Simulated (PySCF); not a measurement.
# C6H15N: runs on many settings, part 3 of 3

PySCF 2.14.0. Atoms count from 0. Earlier steps stand in the parts before.

## 5. Spin-spin couplings: LDA/MINI

What the job is given:

```
{"job": {"kind": "j", "xc": "LDA", "basis": "MINI", "scf": {"max_cycle": 5}}, "charge": 0, "multiplicity": 1}
C      2.517308    -0.177823     0.001533
C      1.059503    -0.599628    -0.149301
C      0.068891     0.502730     0.243150
C      0.214531     1.727462    -0.662378
C     -1.404280     0.007393     0.232148
C     -1.670095    -1.054918     1.297890
N     -1.879977    -0.497546    -1.044723
H      3.172063    -1.029949    -0.168813
H      2.780686     0.596851    -0.713797
H      2.702330     0.200364     1.004781
H      0.884479    -0.898626    -1.186424
H      0.888265    -1.471935     0.484492
H      0.290147     0.811901     1.271143
H     -0.572941     2.449507    -0.453370
H      0.152563     1.444236    -1.712055
H      1.170637     2.217616    -0.501350
H     -2.031405     0.878085     0.467238
H     -2.737128    -1.253446     1.344503
H     -1.330212    -0.715288     2.272806
H     -1.166533    -1.986916     1.053953
H     -1.756707     0.197646    -1.771818
H     -1.362536    -1.328330    -1.310457
```

Method: LDA/MINI indirect spin-spin coupling, non-relativistic, gas phase.

Standard output:

```text
final grid: 158824 points
cycle   1  E = -287.3355289072  dE =  6.144e-01  |g| = 4.671e-01  |ddm| = 6.542e+00
cycle   2  E = -287.3061967204  dE =  2.933e-02  |g| = 5.662e-01  |ddm| = 1.721e+00
cycle   3  E = -287.4082132149  dE = -1.020e-01  |g| = 3.932e-02  |ddm| = 9.394e-01
cycle   4  E = -287.4086613792  dE = -4.482e-04  |g| = 1.248e-02  |ddm| = 8.735e-02
cycle   5  E = -287.4087104974  dE = -4.912e-05  |g| = 1.438e-03  |ddm| = 2.333e-02
SCF not converged, last energy = -287.4087104974
```

Wall time 2.5 s (1 thread of Arm Neoverse V2, shared host); peak memory 0.38 GiB.

Why it failed: The cap of 5 cycles ended the SCF at a gradient of 1.4e-03. Cure: raise the cap. Numbers printed on the way are no properties of the molecule.

## 6. Nuclear shieldings: PBE0/cc-pVDZ

Same as in step 5 but for these lines:

```diff
@@ -1,2 +1,2 @@
-{"job": {"kind": "j", "xc": "LDA", "basis": "MINI", "scf": {"max_cycle": 5}}, "charge": 0, "multiplicity": 1}
+{"job": {"kind": "nmr", "xc": "PBE0", "basis": "cc-pVDZ", "pop": false}, "charge": 0, "multiplicity": 1}
 C      2.517308    -0.177823     0.001533
```

With the program's defaults for keys left out, this is: GIAO PBE0/cc-pVDZ NMR shielding, non-relativistic, gas phase.

Standard output:

```text
coarse grid: 16880 points
cycle   1  E = -291.9932270957  dE =  5.411e-01  |g| = 5.142e-01  |ddm| = 8.031e+00
cycle   2  E = -291.9804442341  dE =  1.278e-02  |g| = 5.772e-01  |ddm| = 1.990e+00
cycle   3  E = -292.0638774480  dE = -8.343e-02  |g| = 3.922e-02  |ddm| = 9.970e-01
cycle   4  E = -292.0641394934  dE = -2.620e-04  |g| = 1.971e-02  |ddm| = 8.291e-02
cycle   5  E = -292.0642266229  dE = -8.713e-05  |g| = 4.285e-03  |ddm| = 3.590e-02
cycle   6  E = -292.0642307373  dE = -4.114e-06  |g| = 8.517e-04  |ddm| = 7.496e-03
final grid: 158824 points
cycle   7  E = -292.0775533771  dE = -7.165e-05  |g| = 1.151e-02  |ddm| = 9.279e-02
cycle   8  E = -292.0775432644  dE =  1.011e-05  |g| = 1.316e-02  |ddm| = 4.437e-02
cycle   9  E = -292.0775884077  dE = -4.514e-05  |g| = 6.505e-04  |ddm| = 2.332e-02
cycle  10  E = -292.0775884980  dE = -9.029e-08  |g| = 2.547e-04  |ddm| = 1.356e-03
cycle  11  E = -292.0775885136  dE = -1.558e-08  |g| = 3.966e-05  |ddm| = 4.506e-04
cycle  12  E = -292.0775885139  dE = -3.588e-10  |g| = 1.125e-05  |ddm| = 8.576e-05
converged SCF energy = -292.0775885139

GIAO shielding tensors (ppm)
atom      isotropic    diamagn.    paramagn.     s11        s22        s33       span
  0 C      184.410     245.198     -60.787    172.777    182.453    198.000     25.223
  1 C      175.034     248.138     -73.103    167.979    173.212    183.912     15.932
  2 C      152.743     247.646     -94.903    139.334    150.619    168.276     28.941
  3 C      179.283     248.352     -69.068    162.795    177.640    197.416     34.621
  4 C      141.609     246.431    -104.822    128.153    143.195    153.479     25.327
  5 C      176.152     246.190     -70.038    154.610    174.819    199.027     44.417
  6 N      246.444     314.969     -68.524    205.074    263.223    271.036     65.963
  7 H       30.600      28.618       1.982     25.854     27.993     37.954     12.100
  8 H       30.715      30.981      -0.266     25.739     30.256     36.150     10.410
  9 H       31.122      30.887       0.235     26.885     29.087     37.395     10.510
 10 H       30.840      34.796      -3.956     25.889     31.812     34.818      8.929
 11 H       30.265      34.571      -4.307     23.669     31.954     35.171     11.502
 12 H       30.610      35.719      -5.109     27.219     29.987     34.624      7.405
 13 H       31.057      31.852      -0.796     26.783     28.609     37.778     10.995
 14 H       31.059      33.508      -2.449     27.860     29.432     35.886      8.026
 15 H       30.368      32.032      -1.664     25.087     29.849     36.167     11.080
 16 H       29.023      32.645      -3.622     26.018     27.351     33.701      7.682
 17 H       30.369      28.157       2.212     26.302     27.688     37.118     10.816
 18 H       30.955      31.269      -0.314     26.528     29.005     37.332     10.804
 19 H       30.799      32.291      -1.492     26.857     30.641     34.899      8.042
 20 H       31.166      33.870      -2.704     23.587     29.278     40.634     17.047
 21 H       32.132      34.602      -2.469     26.321     30.054     40.022     13.701
```

Wall time 18 s (1 thread of Arm Neoverse V2, shared host); peak memory 0.82 GiB.

This run: δ C4 57.5, C2 46.4, C1 24.1, C5 23.0, H16 2.72, H11 1.48 ppm.

## 7. Run by run: NMR shifts

Shifts (ppm) of some atoms, chosen among heavy atoms and hydrogens apart, means over like atoms, with basis size and wall time:

```csv
run,C2,C5,C1,C3,H12,H20,N6,functions,time
PBE0/pcSseg-1,45.3,23.2,22.8,19.5,0.99,0.38,34.1,194,23 s
PBE0/cc-pVDZ,46.4,23.0,24.1,19.8,1.14,0.10,28.8,173,18 s
```

## 8. Results

The summary covers parts 1 to 3.

| quantity | value |
| --- | --- |
| 13C shifts against TMS (PBE0/pcSseg-1) | 57.6, 45.3, 23.2, 22.8, 19.5, 14.5 ppm |
| 1H shifts against TMS (PBE0/pcSseg-1, means over atoms taken as alike) | 2.70, 1.38, 1.12, 1.00, 0.99, 0.95, 0.82, 0.38 ppm |
| 15N shifts against NH3 (PBE0/pcSseg-1) | 34.1 ppm |
| lowest singlet (PBE0/def2-SVPD) | 6.24 eV (199 nm), f = 0.026 |
| lowest triplet | 6.01 eV |
| largest coupling of the table (BLYP/6-31++G**) | 1J(C,H) C4–H16, 159.2 Hz |
| range of the shift of N6 | 28.8 to 34.1 ppm |
| property runs in this session | 5, of which 1 failed and 0 gave unsound results |

What this shows: Single values in the summary come from the first run of each kind that ended normally (PBE0/pcSseg-1; PBE0/def2-SVPD; BLYP/6-31++G**), which need not be the best level. The most deshielded carbon is C4 (sp3 CH bonded to N), at 57.6 ppm: pulled downfield by the heteroatom. The most deshielded hydrogen is H16 (hydrogen on an sp3 CH bonded to N), at 2.70 ppm: its carbon carries N, an electronegative neighbour. At PBE0/pcSseg-1: The widest tensor belongs to N6: span 71 ppm, with a paramagnetic part of -86 ppm. The first singlet state (HOMO→LUMO 0.84) lies at 6.24 eV and is weak. The lowest triplet lies 0.23 eV below the lowest singlet (triplets in Tamm-Dancoff, singlets in full TDDFT). In the run at BLYP/6-31++G**, the largest coupling of the table is C4–H16, 159.2 Hz, of which the Fermi-contact term gives 157.7 Hz. Couplings across rotatable bonds belong to this one conformer; where others are populated, the observed values are averages. In ppm, N6 moves most: its shift spreads over 5.3 ppm, from 28.8 (PBE0/cc-pVDZ) to 34.1 (PBE0/pcSseg-1). Couplings from bases without tight functions are rough.
